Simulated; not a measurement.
**Fe started on a Ba site in perovskite BaZrO3, 40 atoms, charge 0**

Wanted: geometry, formation energy and gap levels of the defect, compared across PBEsol, HSE06 and r²SCAN.

All numbers are computed with an electronic-structure code (PAW, plane waves).

### 1 The starting cell

40 atoms (7 Ba, 1 Fe, 8 Zr, 24 O); a = 8.362 Å, b = 8.362 Å, c = 8.362 Å, α = 90.00°, β = 90.00°, γ = 90.00°. All atoms were shaken off their sites by about 0.02 Å along each axis. Defect site 1: (0.500, 0.500, 0.500).

The runs, in order: (2) PBEsol relaxation at the single k point (¼, ¼, ¼), on 7 threads of Arm Neoverse-V2; (3) HSE06 single point at the single k point (¼, ¼, ¼), on 7 threads of Arm Neoverse-V2; (4) r²SCAN single point at the single k point (¼, ¼, ¼), on 7 threads of Arm Neoverse-V2.

### 2 PBEsol relaxation in the fixed cell

Input file in.yaml:

```yaml
crystal:
  lattice:
    - [8.361961, 0.000000, 0.000000]
    - [0.000000, 8.361961, 0.000000]
    - [0.000000, 0.000000, 8.361961]
  atoms:
    - { symbol: Ba, position: [0.999463, 0.998208, 0.997651] }
    - { symbol: Ba, position: [0.997301, 0.998573, 0.496517] }
    - { symbol: Ba, position: [0.000476, 0.497026, 0.004836] }
    - { symbol: Ba, position: [0.998671, 0.496981, 0.503715] }
    - { symbol: Ba, position: [0.500759, 0.000140, 0.999914] }
    - { symbol: Ba, position: [0.500230, 0.002046, 0.502563] }
    - { symbol: Ba, position: [0.500246, 0.500943, 0.002610] }
    - { symbol: Fe, position: [0.499460, 0.496742, 0.501437] }
    - { symbol: Zr, position: [0.246961, 0.250201, 0.252258] }
    - { symbol: Zr, position: [0.250426, 0.248146, 0.751279] }
    - { symbol: Zr, position: [0.244047, 0.750427, 0.250457] }
    - { symbol: Zr, position: [0.247628, 0.751258, 0.749611] }
    - { symbol: Zr, position: [0.751279, 0.249806, 0.245643] }
    - { symbol: Zr, position: [0.750649, 0.249921, 0.751649] }
    - { symbol: Zr, position: [0.749335, 0.748283, 0.250042] }
    - { symbol: Zr, position: [0.748875, 0.750654, 0.750899] }
    - { symbol: O, position: [0.251664, 0.251076, 0.002119] }
    - { symbol: O, position: [0.251129, 0.253784, 0.498851] }
    - { symbol: O, position: [0.250353, 0.751999, 0.000954] }
    - { symbol: O, position: [0.246457, 0.748298, 0.503593] }
    - { symbol: O, position: [0.748822, 0.250256, 0.998127] }
    - { symbol: O, position: [0.748744, 0.248414, 0.499426] }
    - { symbol: O, position: [0.750457, 0.755135, 0.002269] }
    - { symbol: O, position: [0.747260, 0.750725, 0.504825] }
    - { symbol: O, position: [0.998273, 0.248989, 0.249058] }
    - { symbol: O, position: [0.001580, 0.249888, 0.744364] }
    - { symbol: O, position: [0.998824, 0.755829, 0.250650] }
    - { symbol: O, position: [0.000882, 0.748491, 0.745088] }
    - { symbol: O, position: [0.499567, 0.248609, 0.247946] }
    - { symbol: O, position: [0.501122, 0.250915, 0.751174] }
    - { symbol: O, position: [0.497427, 0.747982, 0.249497] }
    - { symbol: O, position: [0.496483, 0.753221, 0.747754] }
    - { symbol: O, position: [0.245093, 0.003523, 0.249536] }
    - { symbol: O, position: [0.246292, 0.004380, 0.750135] }
    - { symbol: O, position: [0.251201, 0.500520, 0.246758] }
    - { symbol: O, position: [0.251678, 0.501044, 0.749865] }
    - { symbol: O, position: [0.750233, 0.998886, 0.248703] }
    - { symbol: O, position: [0.753432, 0.999039, 0.743134] }
    - { symbol: O, position: [0.748185, 0.496113, 0.248269] }
    - { symbol: O, position: [0.746286, 0.497198, 0.752032] }
  symmetry: { detect: false }
kpoints:
  mp_grid: { grid: [1, 1, 1], shift: [0.25, 0.25, 0.25] }
hamiltonian:
  xc: pbesol
scf:
  occupations: { method: fermi_dirac, width: 0.01 }
relax:
  f_tol: 0.03
  max_steps: 80
  escape_saddle: false
  adjacent_minimum: "off"
output:
  forces: true
  eigenvalues: true
  populations: true
```

Run with:

```bash
> dft run in.yaml --threads 7 --pin off --max-ram 13300MiB --runs-dir r --events-out ev --progress --plain
```

After this run come: HSE06 single point; Single point with r²SCAN.

Before running it: what results should come out? Wanted: for each run, formation energy; host gap; top filled to lowest empty.

As calculated:

```
             level                     time  formation energy (eV)  host gap (eV)  top filled to lowest empty (eV)
PBEsol, relaxation  1.7 min (7 CPU threads)                   7.33           2.97                             0.72
             HSE06  2.5 min (7 CPU threads)                   6.74           4.56                             4.09
            r²SCAN     18 s (7 CPU threads)                   7.51           3.58                             1.76
```

| quantity | value |
| --- | --- |
| relaxation | 18 recorded steps, 4.87 eV gained |
| largest shift | 1.39 Å (Fe8) |

**Reading.** The relaxation lowers the energy by 4.87 eV; the largest shift is 1.39 Å (Fe8). The formation energy goes from 7.33 eV (PBEsol) to 6.74 eV (HSE06). The reservoirs are the elements' reference phases; where the defect changes the composition, the value depends on that choice. r²SCAN puts 4 localised levels over 0.1 eV inside the gap, at 1.35 (filled), 1.58 (filled), 1.62 (filled), 3.38 (empty) eV, the tightest of them shared by about 1 atoms. Those within 0.2 eV of an edge lie within the error of lining up the edges. The HSE06 single point took about 8.6 times as long as the r²SCAN one on the same kind of device. The host's edges were read at Γ, so band-like levels at this k point need not coincide with them. Finite-cell errors of some tenths of an eV remain in such numbers.

No run allows spin polarisation, though the cell holds Fe.
